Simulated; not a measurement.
# Cu2Se (Berzelianite): the cost of one run

Computed with an electronic-structure code (reference: DFT, PBE, plane waves, PAW, unless a step's input says otherwise).

2 further runs of the same task are left out: 1 for a known fault of the program, 1 that didn't finish. Runs told in other sessions of the task aren't counted.

## (1) The starting structure

The structure is cubic, space group F-43m (No. 216). Conventional cell: a = 5.739 Å, b = 5.739 Å, c = 5.739 Å, α = 90.00°, β = 90.00°, γ = 90.00°. Cu (site symmetry -43m) has 4 Cu at 2.49 Å and 4 Se at 2.49 Å in its first shell of neighbours. Cu (site symmetry -43m) has 4 Cu at 2.49 Å and 6 Se at 2.87 Å in its first shell of neighbours. Se (site symmetry -43m) has 10 Cu at 2.49 to 2.87 Å in its first shell of neighbours.

Structure file:

```
Cu Se
1.0
     0.00000    2.86966    2.86966
     2.86966    0.00000    2.86966
     2.86966    2.86966    0.00000
Cu Se
2 1
Direct
  0.25000 0.25000 0.25000
  0.50000 0.50000 0.50000
  0.00000 0.00000 0.00000
```

## (2) The reference run

input.yaml

```yaml
crystal:
  lattice:
    - [0.0, 2.8696595416, 2.8696595416]
    - [2.8696595416, 0.0, 2.8696595416]
    - [2.8696595416, 2.8696595416, 0.0]
  atoms:
    - { symbol: Cu, position: [0.25, 0.25, 0.25] }
    - { symbol: Cu, position: [0.5, 0.5, 0.5] }
    - { symbol: Se, position: [0.0, 0.0, 0.0] }
kpoints:
  mp_grid: { grid: [6, 6, 6] }
hamiltonian:
  xc: pbe
scf:
  occupations: { method: fermi_dirac, width: 0.02 }
  n_extra_bands: 4
output:
  forces: true
  stress: true
  eigenvalues: true
```

Started as:

```console
$ dft run input.yaml --threads 4 --pin off --max-ram 3686MiB --backend cpu --events-out ev --progress --plain --runs-dir out
```

What time and memory should one allow on 4 threads of Arm Neoverse N1, shared host?

About 1.3 s, with a peak of 0.35 GiB.
